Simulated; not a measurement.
# ReOs: a trial structure relaxed, part 2 of 2

The task: take a trial cell of ReOs to zero force and stress.

DFT PBE, scalar-relativistic, plane waves, PAW. The steps go on from the part before.

**5. Full relaxation**

The end of the coarse run is made exact in the group found at a tolerance of 0.06 Å and reduced to its primitive cell.

The input, input.yaml:

```yaml
crystal:
  lattice:
    - [0.0, 2.7998539017, 2.7998539017]
    - [2.7998539017, 0.0, 2.7998539017]
    - [2.7998539017, 2.7998539017, 0.0]
  atoms:
    - { symbol: Re, position: [0.0, 0.0, 0.0] }
    - { symbol: Os, position: [0.25, 0.25, 0.25] }
basis:
  ecutwfc: 420
kpoints:
  mp_grid: { grid: [18, 18, 18] }
hamiltonian:
  xc: pbe
scf:
  occupations: { method: gaussian, width: 0.1 }
output:
  forces: true
  stress: true
  eigenvalues: true
  write_density: true
  write_potential: true
  elf: true
  volumetric_format: npy
relax:
  adjacent_minimum: "off"
  f_tol: 0.01
  max_steps: 80
  cell: { stress_tol: 0.05 }
```

Started as:

```bash
$ dft run input.yaml --threads 1 --pin off --max-ram 2560MiB --backend cpu --events-out ev --progress --plain --runs-dir out
```

What it wrote:

```text
Warning: RAYON_NUM_THREADS=1 ignored (pool sized by the plan → 1); use --threads N
Engine: dft, x86_64-unknown-linux-gnu
Pseudopotentials: kind: paw
Pseudopotential: Re, paw, valence charge 15, recommended cutoff 420 eV (normal), Re.paw
Pseudopotential: Os, paw, valence charge 16, recommended cutoff 420 eV (normal), Os.paw
Functional definition: PBE
  parameter kappa = 0.804
  parameter beta = 0.06672455060314922
  exchange = pbe_x(kappa = kappa, mu = beta*pi^2/3)
  correlation = pbe_c(beta = beta)
Crystal: 2 atoms, lattice volume = 43.897 Å³
Basis set: ecut = 420 eV, 869 PW (Γ), exchange–correlation on 54×54×54 points (8 copies of the dense FFT grid, shifted against one another)
Bands: 20, of which v1, the nominal top of the filled ones, is band 16 counted from 1 (15 counted from 0)
Symmetry: 24 space group operations
Space group: F-43m (ITA 216), of the structure as read, at distance tolerance 3.5e-5 Å
k-points: 195 of 5832 (time reversal used)
Non-local potential: Re, projectors of the file, l = 0: 3, l = 1: 2, l = 2: 2, l = 3: 1
Non-local potential: Os, projectors of the file, l = 0: 3, l = 1: 2, l = 2: 2, l = 3: 1
PAW form: soft (Blöchl's): semilocal exchange-correlation on the pseudo side does not see the compensation charge
PAW one-centre angular grid: Re, 590 points (default); XC on 64 Gauss nodes
PAW one-centre angular grid: Os, 590 points (default); XC on 64 Gauss nodes
Initial density: superposition of atomic densities (neutral atoms: chi_scale 0, normalization atom), corrected by the library's trained network
Initial wavefunctions: pseudopotential atomic-orbital guess
Functional: x = pbe(κ = 0.804, μ = 0.2195149727645171), c = pbe(β = 0.06672455060314922)
SCF iter   1: F=—  HF=-22249.877510 eV  |F-HF|=—  |Δ(HF+E_count)|=         —  Δρ=1.04e-2  dr2=8.45e-2  ethr=1.77e-3  ⟨swp⟩=5.0  Hψ=16095  notcnv=0
preconditioner: auto → Kerker (q_TF=auto, 2.575 Å⁻¹)  [metal: Δε(μ)=0.002 eV  Ē_g=5.617 eV  σ=0.100 eV  W_gap=0.01  n_scr=14 (ndim 8)  ℏωp=21.7 eV  f_vac=0.000  D(μ)=2.10/eV (n_scr^D=14)]
SCF iter   2: F=—  HF=-22249.871135 eV  |F-HF|=—  |Δ(HF+E_count)|=   6.38e-3  Δρ=5.61e-3  dr2=2.47e-2  ethr=2.73e-4  ⟨swp⟩=1.0  Hψ=5460  notcnv=0
SCF iter   3: F=—  HF=-22249.868767 eV  |F-HF|=—  |Δ(HF+E_count)|=   2.37e-3  Δρ=8.07e-4  dr2=3.64e-4  ethr=7.97e-5  ⟨swp⟩=2.3  Hψ=4988  notcnv=0
SCF iter   4: F=—  HF=-22249.868825 eV  |F-HF|=—  |Δ(HF+E_count)|=   5.80e-5  Δρ=2.30e-4  dr2=4.05e-5  ethr=1.17e-6  ⟨swp⟩=2.2  Hψ=5259  notcnv=0
SCF iter   5: F=—  HF=-22249.868829 eV  |F-HF|=—  |Δ(HF+E_count)|=   4.73e-6  Δρ=8.64e-5  dr2=4.71e-6  ethr=1.31e-7  ⟨swp⟩=1.1  Hψ=3904  notcnv=0
SCF iter   6: F=—  HF=-22249.868831 eV  |F-HF|=—  |Δ(HF+E_count)|=   1.82e-6  Δρ=2.23e-5  dr2=2.09e-7  ethr=1.52e-8  ⟨swp⟩=2.2  Hψ=5105  notcnv=0
SCF iter   7: F=-22249.868832 eV  HF=-22249.868831 eV  |F-HF|=6.60e-9  |Δ(HF+E_count)|=   1.75e-7  Δρ=3.41e-6  dr2=3.86e-9  ethr=3.23e-10  ⟨swp⟩=8.9  Hψ=23442  notcnv=0
SCF 1 converged in 7 iterations: F = -22249.868832 eV  dr2 = 3.86e-9
relax step   1: F+E_penalty+E_count = -22249.86883150 eV  Δ(F+E_penalty+E_count) = +0.000e0 eV  max|allowed force component| = 2.035e-16 eV/Å  Δτ_max = 0.0000 Å  P = +0.069 GPa  Ω = 43.897 Å³  (7 SCF iters, dr2 threshold 1.00e-7 eV, accepted)
Crystal: 2 atoms, lattice volume = 43.929 Å³
Initial density: handed on by an earlier stage of this run
Initial wavefunctions: those handed on with the density
iter 1 solved again at ethr=6.89e-9 eV; its pass at ethr=3.10e-3 eV (dr2=2.14e-6 eV) is discarded
SCF iter   1: F=—  HF=-22249.868813 eV  |F-HF|=—  |Δ(HF+E_count)|=         —  Δρ=5.52e-5  dr2=1.84e-6  ethr=6.89e-9  ⟨swp⟩=2.1  Hψ=19270  notcnv=0
preconditioner: auto → Kerker (q_TF=auto, 2.574 Å⁻¹)  [metal: Δε(μ)=0.004 eV  Ē_g=5.629 eV  σ=0.100 eV  W_gap=0.02  n_scr=14 (ndim 8)  ℏωp=21.7 eV  f_vac=0.000  D(μ)=2.17/eV (n_scr^D=14)]
SCF iter   2: F=—  HF=-22249.868815 eV  |F-HF|=—  |Δ(HF+E_count)|=   2.30e-6  Δρ=3.39e-5  dr2=7.40e-7  ethr=5.92e-9  ⟨swp⟩=1.0  Hψ=3900  notcnv=0
SCF iter   3: F=—  HF=-22249.868815 eV  |F-HF|=—  |Δ(HF+E_count)|=   1.76e-7  Δρ=6.13e-6  dr2=2.68e-8  ethr=2.39e-9  ⟨swp⟩=2.0  Hψ=5332  notcnv=0
iter 4 did not close the SCF: its close was put off for the readings that it lacked (scf_convergence_deferred on its scf_iter line)
SCF iter   4: F=-22249.868815 eV  HF=-22249.868815 eV  |F-HF|=7.89e-10  |Δ(HF+E_count)|=   1.08e-9  Δρ=1.42e-6  dr2=6.73e-10  ethr=8.65e-11  ⟨swp⟩=2.1  Hψ=5219  notcnv=0
iter 5 did not close the SCF: its close was put off for the readings that it lacked (scf_convergence_deferred on its scf_iter line)
SCF iter   5: F=-22249.868815 eV  HF=-22249.868815 eV  |F-HF|=9.82e-11  |Δ(HF+E_count)|=  7.97e-10  Δρ=4.38e-7  dr2=7.67e-11  ethr=2.17e-12  ⟨swp⟩=2.0  Hψ=5376  notcnv=0
SCF iter   6: F=-22249.868815 eV  HF=-22249.868815 eV  |F-HF|=7.28e-12  |Δ(HF+E_count)|=  1.13e-10  Δρ=6.05e-8  dr2=9.85e-13  ethr=1.00e-12  ⟨swp⟩=4.1  Hψ=16893  notcnv=0
SCF 2 converged in 6 iterations: F = -22249.868815 eV  dr2 = 9.85e-13
relax step   2: F+E_penalty+E_count = -22249.86881487 eV  Δ(F+E_penalty+E_count) = +1.663e-5 eV  max|allowed force component| = 4.117e-16 eV/Å  Δτ_max = 0.0000 Å  P = -0.074 GPa  Ω = 43.929 Å³  energy of the carried Pulay correction = -1.612e-5 eV  (6 SCF iters, rejected (line search))
Crystal: 2 atoms, lattice volume = 43.913 Å³
iter 1 solved again at ethr=1.89e-9 eV; its pass at ethr=3.10e-3 eV (dr2=5.86e-7 eV) is discarded
SCF iter   1: F=—  HF=-22249.868825 eV  |F-HF|=—  |Δ(HF+E_count)|=         —  Δρ=2.87e-5  dr2=5.06e-7  ethr=1.89e-9  ⟨swp⟩=2.1  Hψ=19265  notcnv=0
preconditioner: auto → Kerker (q_TF=auto, 2.574 Å⁻¹)  [metal: Δε(μ)=0.004 eV  Ē_g=5.632 eV  σ=0.100 eV  W_gap=0.02  n_scr=14 (ndim 8)  ℏωp=21.7 eV  f_vac=0.000  D(μ)=2.16/eV (n_scr^D=14)]
SCF iter   2: F=—  HF=-22249.868827 eV  |F-HF|=—  |Δ(HF+E_count)|=   2.45e-6  Δρ=1.76e-5  dr2=2.03e-7  ethr=1.63e-9  ⟨swp⟩=1.0  Hψ=3900  notcnv=0
SCF iter   3: F=—  HF=-22249.868827 eV  |F-HF|=—  |Δ(HF+E_count)|=   4.83e-8  Δρ=3.22e-6  dr2=7.47e-9  ethr=6.55e-10  ⟨swp⟩=2.0  Hψ=5312  notcnv=0
SCF iter   4: F=—  HF=-22249.868827 eV  |F-HF|=—  |Δ(HF+E_count)|=  3.20e-10  Δρ=7.41e-7  dr2=1.87e-10  ethr=2.41e-11  ⟨swp⟩=2.1  Hψ=5213  notcnv=0
iter 5 did not close the SCF: its close was put off for the readings that it lacked (scf_convergence_deferred on its scf_iter line)
SCF iter   5: F=-22249.868827 eV  HF=-22249.868827 eV  |F-HF|=1.46e-11  |Δ(HF+E_count)|=  2.26e-10  Δρ=2.21e-7  dr2=1.89e-11  ethr=1.00e-12  ⟨swp⟩=2.0  Hψ=5217  notcnv=0
SCF iter   6: F=-22249.868827 eV  HF=-22249.868827 eV  |F-HF|=1.09e-11  |Δ(HF+E_count)|=  2.18e-11  Δρ=2.80e-8  dr2=1.88e-13  ethr=1.00e-12  ⟨swp⟩=4.1  Hψ=16134  notcnv=0
SCF 3 converged in 6 iterations: F = -22249.868827 eV  dr2 = 1.88e-13
relax step   3: F+E_penalty+E_count = -22249.86882706 eV  Δ(F+E_penalty+E_count) = +4.443e-6 eV  max|allowed force component| = 2.822e-16 eV/Å  Δτ_max = 0.0000 Å  P = -0.000 GPa  Ω = 43.913 Å³  energy of the carried Pulay correction = -7.778e-6 eV  (6 SCF iters, accepted)
Initial wavefunctions: pseudopotential atomic-orbital guess (no wavefunctions were taken with the density)
iter 1 solved again at ethr=2.59e-7 eV; its pass at ethr=3.10e-3 eV (dr2=8.03e-5 eV) is discarded
SCF iter   1: F=—  HF=-22249.868830 eV  |F-HF|=—  |Δ(HF+E_count)|=         —  Δρ=1.06e-6  dr2=4.27e-10  ethr=2.59e-7  ⟨swp⟩=3.0  Hψ=26018  notcnv=0
eigensolver tolerance schedule: the retry pair's looser diagonalisation over-reported the residual by 188255.62 of it (diagonalisation noise at an unbounded share of the residual, at the tolerance the schedule requests for it); recorded, not acted on — ethr = c·dr2/N_el stays at c = 1.0e-1
SCF iter   2: F=—  HF=-22249.868834 eV  |F-HF|=—  |Δ(HF+E_count)|=   3.91e-6  Δρ=7.15e-7  dr2=7.66e-11  ethr=1.38e-12  ⟨swp⟩=3.3  Hψ=9657  notcnv=0
SCF iter   3: F=—  HF=-22249.868834 eV  |F-HF|=—  |Δ(HF+E_count)|=  7.28e-12  Δρ=4.68e-7  dr2=3.44e-11  ethr=1.00e-12  ⟨swp⟩=1.0  Hψ=3900  notcnv=0
iter 4 did not close the SCF: its close was put off for the readings that it lacked (scf_convergence_deferred on its scf_iter line)
SCF iter   4: F=-22249.868834 eV  HF=-22249.868834 eV  |F-HF|=3.64e-12  |Δ(HF+E_count)|=  7.28e-12  Δρ=3.52e-8  dr2=6.88e-13  ethr=1.00e-12  ⟨swp⟩=1.0  Hψ=3900  notcnv=0
iter 5 did not close the SCF: its close was put off for the readings that it lacked (scf_convergence_deferred on its scf_iter line)
SCF iter   5: F=-22249.868834 eV  HF=-22249.868834 eV  |F-HF|=0.00e0  |Δ(HF+E_count)|=  3.64e-12  Δρ=1.74e-8  dr2=2.52e-13  ethr=1.00e-12  ⟨swp⟩=1.0  Hψ=3900  notcnv=0
iter 6 did not close the SCF: its close was put off for the readings that it lacked (scf_convergence_deferred on its scf_iter line)
SCF iter   6: F=-22249.868834 eV  HF=-22249.868834 eV  |F-HF|=3.64e-12  |Δ(HF+E_count)|=  7.28e-12  Δρ=8.89e-9  dr2=4.64e-14  ethr=1.00e-12  ⟨swp⟩=1.0  Hψ=3900  notcnv=0
iter 7 did not close the SCF: its close was put off for the readings that it lacked (scf_convergence_deferred on its scf_iter line)
SCF iter   7: F=-22249.868834 eV  HF=-22249.868834 eV  |F-HF|=7.28e-12  |Δ(HF+E_count)|=  3.64e-12  Δρ=4.59e-9  dr2=1.28e-14  ethr=1.00e-12  ⟨swp⟩=1.0  Hψ=3900  notcnv=0
SCF iter   8: F=-22249.868834 eV  HF=-22249.868834 eV  |F-HF|=0.00e0  |Δ(HF+E_count)|=    0.00e0  Δρ=1.41e-9  dr2=1.12e-15  ethr=1.00e-12  ⟨swp⟩=2.0  Hψ=11044  notcnv=0
SCF 4 converged in 8 iterations: F = -22249.868834 eV  dr2 = 1.12e-15
relax step   4: F+E_penalty+E_count = -22249.86883423 eV  Δ(F+E_penalty+E_count) = -7.165e-6 eV  max|allowed force component| = 2.637e-16 eV/Å  Δτ_max = 0.0000 Å  P = -0.000 GPa  Ω = 43.913 Å³  stress off target by 7.88e-5 GPa  SCF on the basis re-selected at this cell (its energy is not comparable with the rows above)  (8 SCF iters)
basis re-selected at this cell: Δ(F+E_penalty+E_count) = -7.165e-6 eV, ΔP = -0.000 GPa vs the last step (what re-selecting the basis moved, of the pressure what is left beyond the Pulay correction that the steps carried, after the strain that the cell walked since its last selection, with what the two solves' SCF thresholds leave and, on support functions, any second-order correction that the steps lacked; it is no measure of the basis error at this ecutwfc). This SCF's stress stands 7.88e-5 GPa from its target on what of the cell is left free (relax.cell.stress_tol is 5.00e-2 GPa) and its largest allowed force component is 2.64e-16 eV/Å (relax.f_tol is 1.00e-2 eV/Å): within both
SCF converged after 8 iterations
Free energy (F): -22249.868834 eV
Harris-Foulkes:  -22249.868834 eV  (|F-HF|=0.00e0)
Internal energy: -22249.858012 eV  (E = F + TS)
E sigma→0 (E₀):  -22249.863423 eV
Entropy (-TS):   -0.010822 eV (-5.411 meV/atom)
Fermi energy:    14.728264 eV
--- Per-component energies (eV) ---
  E_band       = -442.293660
  E_kinetic    = 1097.555023
  E_local      = -2807.191956  (includes V_loc(G=0)·N_el)
  E_nonlocal   = 51.898118
  E_hartree    = 1076.075912
  E_xc         = -666.105166
  E_vxc        = -581.953831  (∫ρ·V_xc dr)
  E_paw        = -17672.072681  (= ΣΔE_a)
  E_vpaw       = -354.752682  (= ΣTr[D̂ρ^β])
  E_aug_tail   = -0.000153  (compensation charges beyond the density's cutoff)
  E_ewald      = -3330.017109
  E_smearing   = -0.010822  (= −TS)
  E_closure    = 0.000000  (closes the sum)
  Σ components = -22249.868834   (vs F -22249.868834, Δ=0.00e0)
--- Forces (eV/Å), atoms counted from 1 ---
  atom   1  Re    -0.00000000     0.00000000     0.00000000
  atom   2  Os     0.00000000    -0.00000000     0.00000000
  max |Σ_I F_I| component: 1.76e-16 eV/Å
--- Stress (GPa, compression-positive) ---
       -0.000079       0.000000       0.000000
        0.000000      -0.000079       0.000000
        0.000000       0.000000      -0.000079
  P = ⅓ Tr σ = -0.0001 GPa (-0.001 kbar)
--- Band table (eV; the first three rows and the last of 195) ---
  k-point 0: bands = ["-71.1219", "-65.0835", "-30.6599", "-30.6599", "-30.6599", "-26.9702", "-26.9702", "-26.9702", "7.4114", "11.0005", "11.0005", "11.6803", "11.6803", "11.6803", "14.6805", "14.6805", "14.6805", "17.9402", "17.9402", "25.4743"]
  k-point 1: bands = ["-71.1218", "-65.0836", "-30.6606", "-30.6606", "-30.6598", "-26.9707", "-26.9693", "-26.9693", "7.4683", "10.9634", "10.9634", "11.6714", "11.7409", "11.7409", "14.6069", "14.6712", "14.6712", "17.9337", "17.9337", "25.3900"]
  k-point 2: bands = ["-71.1216", "-65.0839", "-30.6626", "-30.6626", "-30.6593", "-26.9719", "-26.9668", "-26.9668", "7.6363", "10.8900", "10.8900", "11.6468", "11.8765", "11.8765", "14.4030", "14.6531", "14.6531", "17.9124", "17.9124", "25.0068"]
  k-point 194: bands = ["-71.1189", "-65.0885", "-30.7142", "-30.7108", "-30.6080", "-27.0340", "-26.9122", "-26.9067", "10.1972", "10.2017", "11.3707", "11.5191", "12.7887", "13.0344", "13.2712", "13.6437", "17.7934", "17.9250", "18.0765", "18.1444"]
--- Relaxed structure (3 steps of the walk, 2 accepted, 1 SCFs on fresh bases) ---
  F+E_penalty+E_count = -22249.86883423 eV   max|allowed force component| = 2.637e-16 eV/Å   (the final SCF, on the basis selected at the relaxed cell)
  cell:  # Å, volume = 43.9127 Å³
    - [-4.0762976263164716e-34, 2.800184697242351, 2.800184697242351]
    - [2.800184697242351, -2.6495934571057068e-33, 2.800184697242351]
    - [2.800184697242351, 2.800184697242351, -3.8724827450006484e-33]
  atoms:
    - { symbol: Re, position: [1.6050253672789877e-34, -3.897918749106114e-34, -3.439340072740688e-34] }
    - { symbol: Os, position: [0.25, 0.25, 0.25] }
```

It took 63 s on 1 thread of AMD EPYC 7R13 (Zen 3), shared host; peak memory 0.51 GiB.

Step by step:

| step | E - E(step 1) (eV/cell) | largest force component (eV/Å) | pressure (GPa) | volume (Å³) |
| --- | --- | --- | --- | --- |
| 1 | 0.0000 | 0.0000 | 0.07 | 43.90 |
| 2 | 0.0000 | 0.0000 | -0.07 | 43.93 |
| 3 | 0.0000 | 0.0000 | 0.00 | 43.91 |
| 4 | 0.0000 | 0.0000 | 0.00 | 43.91 |

Step 1 is the start. Step 4 repeats the geometry before it on a plane-wave basis chosen anew for that cell, so its energy need not be comparable with the rows above. Step 2 was tried and not accepted.

Lengths and angles in the start's conventional setting:

|  | before | after | change |
| --- | --- | --- | --- |
| a (Å) | 5.600 | 5.600 | 0.0 % |
| b (Å) | 5.600 | 5.600 | 0.0 % |
| c (Å) | 5.600 | 5.600 | 0.0 % |
| volume (Å³/atom) | 21.95 | 21.96 | 0.0 % |
| shortest distance (Å) | 2.425 | 2.425 | 0.0 % |
| space group (0.01 Å) | F-43m | F-43m | same |

The run keeps the 24 symmetry operations of the start, so it could not have lowered the symmetry.

Axes a, b and c in the maps are those of this run's conventional cell (a, b, c = 5.600, 5.600, 5.600 Å).

Density in a lattice plane of the grid's cell (edges 5.60 and 5.60 Å, at 0.000 of the third edge), which holds Re.

Values in e/Å³, 12 rows by 12 columns:
```
5.57 3.28 0.67 0.22 0.10 0.06 0.05 0.06 0.10 0.22 0.67 3.28
1.02 0.67 0.35 0.22 0.15 0.10 0.09 0.10 0.15 0.22 0.35 0.67
0.21 0.22 0.22 0.23 0.22 0.22 0.22 0.22 0.22 0.23 0.22 0.22
0.09 0.11 0.15 0.22 0.35 0.67 1.02 0.67 0.35 0.22 0.15 0.10
0.05 0.06 0.11 0.22 0.67 3.28 5.56 3.29 0.67 0.22 0.10 0.06
0.04 0.05 0.09 0.21 1.02 5.57 6.50 5.56 1.02 0.22 0.09 0.05
0.05 0.06 0.10 0.22 0.67 3.28 5.57 3.28 0.67 0.22 0.10 0.06
0.09 0.10 0.15 0.22 0.35 0.67 1.02 0.67 0.35 0.22 0.15 0.10
0.22 0.22 0.22 0.23 0.22 0.22 0.21 0.22 0.22 0.23 0.22 0.22
1.02 0.67 0.35 0.22 0.15 0.10 0.09 0.11 0.15 0.22 0.35 0.67
5.56 3.29 0.67 0.22 0.10 0.06 0.05 0.06 0.11 0.22 0.67 3.28
6.50 5.56 1.02 0.22 0.09 0.05 0.04 0.05 0.09 0.21 1.02 5.57
```
Columns run along the first of these edges and rows up along the second, over one cell in 12 and 12 even steps from the bottom left corner. Atoms in the plane (fractional): Re at (0.00, 0.00), Re at (0.50, 0.50).

ELF in the same plane.

Ten even steps from ' ' (0.07) to '@' (0.70):
```
##@@@@##--------::..          ..::--------##@@@@
@@@@##++--====--::..          ..::--====--++##@@
++++==--==++==--::::..........::::--==++==--==++
::::--==++++==----------------------==++++==--::
----==================------==================--
------------==++++==--::::::--==++++==----------
......::::--==++==--==++++++==--==++==--::::....
      ..::--====--++##@@@@@@##++--====--::..    
      ..::--------##@@@@##@@@@##--------::..    
      ..::----::==%%@@**::**@@%%==::----::..    
      ..::--------##@@@@##@@@@##--------::..    
      ..::--====--++##@@@@@@##++--====--::..    
......::::--==++==--==++++++==--==++==--::::....
------------==++++==--::::::--==++++==----------
----==================------==================--
::::--==++++==----------------------==++++==--::
++++==--==++==--::::..........::::--==++==--==++
@@@@##++--====--::..          ..::--====--++##@@
##@@@@##--------::..          ..::--------##@@@@
::**@@%%==::----::..          ..::----::==%%@@**
```
Columns run along the first of these edges and rows up along the second, over one cell in 24 and 20 even steps from the bottom left corner. Atoms in the plane (fractional): Re at (0.00, 0.00), Re at (0.50, 0.50).

Both are smooth fields of the valence electrons: close to the nuclei they are not physical.

The highest ELF values outside the cores: 0.51 on the Os–Re line, 1.2 Å from Os.

**6. Variant: occupations.width 0.025**

Edit input.yaml of step 5 so:

```diff
@@ -15,11 +15,7 @@
 scf:
-  occupations: { method: gaussian, width: 0.1 }
+  occupations: { method: gaussian, width: 0.025 }
 output:
   forces: true
+  eigenvalues: true
   stress: true
-  eigenvalues: true
-  write_density: true
-  write_potential: true
-  elf: true
-  volumetric_format: npy
 relax:
```

Started as:

```bash
$ dft run input.yaml --threads 1 --pin off --max-ram 2560MiB --backend cpu --events-out ev --progress --plain --runs-dir out
```

What it wrote (excerpt; [...] marks lines left out):

```text
Warning: RAYON_NUM_THREADS=1 ignored (pool sized by the plan → 1); use --threads N
[...]
[... 4 set-up lines as earlier in the session ...]
[...]
Crystal: 2 atoms, lattice volume = 43.897 Å³
Basis set: ecut = 420 eV, 869 PW (Γ), exchange–correlation on 54×54×54 points (8 copies of the dense FFT grid, shifted against one another)
Bands: 20, of which v1, the nominal top of the filled ones, is band 16 counted from 1 (15 counted from 0)
[... 2 set-up lines as earlier in the session ...]
k-points: 195 of 5832 (time reversal used)
[...]
  atom   2  Os     0.00000000    -0.00000000     0.00000000
[...]
--- Stress (GPa, compression-positive) ---
        0.049617      -0.000000       0.000000
        0.000000       0.049617       0.000000
        0.000000      -0.000000       0.049617
  P = ⅓ Tr σ = 0.0496 GPa (0.496 kbar)
--- Band table (eV; the first three rows and the last of 195) ---
  k-point 0: bands = ["-71.1136", "-65.0734", "-30.6520", "-30.6520", "-30.6520", "-26.9605", "-26.9605", "-26.9605", "7.4170", "11.0068", "11.0068", "11.6877", "11.6877", "11.6877", "14.6887", "14.6887", "14.6887", "17.9506", "17.9506", "25.4834"]
[...]
--- Relaxed structure (1 steps of the walk, 1 accepted, 1 SCFs on fresh bases) ---
  F+E_penalty+E_count = -22249.86405182 eV   max|allowed force component| = 1.943e-16 eV/Å   (the final SCF, on the basis selected at the relaxed cell)
  cell:  # Å, volume = 43.8971 Å³
    - [0.0, 2.7998539017, 2.7998539017]
    - [2.7998539017, 0.0, 2.7998539017]
    - [2.7998539017, 2.7998539017, 0.0]
  atoms:
    - { symbol: Re, position: [0.0, 0.0, 0.0] }
    - { symbol: Os, position: [0.25, 0.25, 0.25] }
```

Run time: 28 s. Hardware: 1 thread of AMD EPYC 7R13 (Zen 3), shared host; peak memory 0.51 GiB.

| run | ending | energy change | pressure (GPa) | gap (eV) | force (eV/Å) | cycles | time |
| --- | --- | --- | --- | --- | --- | --- | --- |
| step 5 | converged | 0 | 0.0 | 0.00 | 0.00 | - | 63 s |
| variant | converged | -0.2 meV/atom (σ→0) | 0.0 | 0.00 | 0.00 | - | 28 s |

Changing the smearing leaves the energy as it was (-0.2 meV/atom).

**7. What came out**

What follows sums up all 2 parts. Changes of volume or cell count from the first structure of part 1.

```
                              quantity                                                                      value
symmetry at the end (tolerance 0.05 Å)                                                space group F-43m (No. 216)
                     conventional cell  a = 5.600 Å, b = 5.600 Å, c = 5.600 Å, α = 90.00°, β = 90.00°, γ = 90.00°
                                volume                                                              21.96 Å³/atom
              energy over the elements                                                              +1.38 eV/atom
                       gap on the mesh                                                               none (metal)
```

**Reading.** The space group F-43m (No. 216) is kept, and the volume per atom grows by 29.7 % from the first guess. The formation energy is positive, so the separate elements lie lower. No finished test with a distortion of lower symmetry is shown, so the end may be a saddle point. The runs treat Os, Re without spin-orbit coupling. Other magnetic orders were not searched.
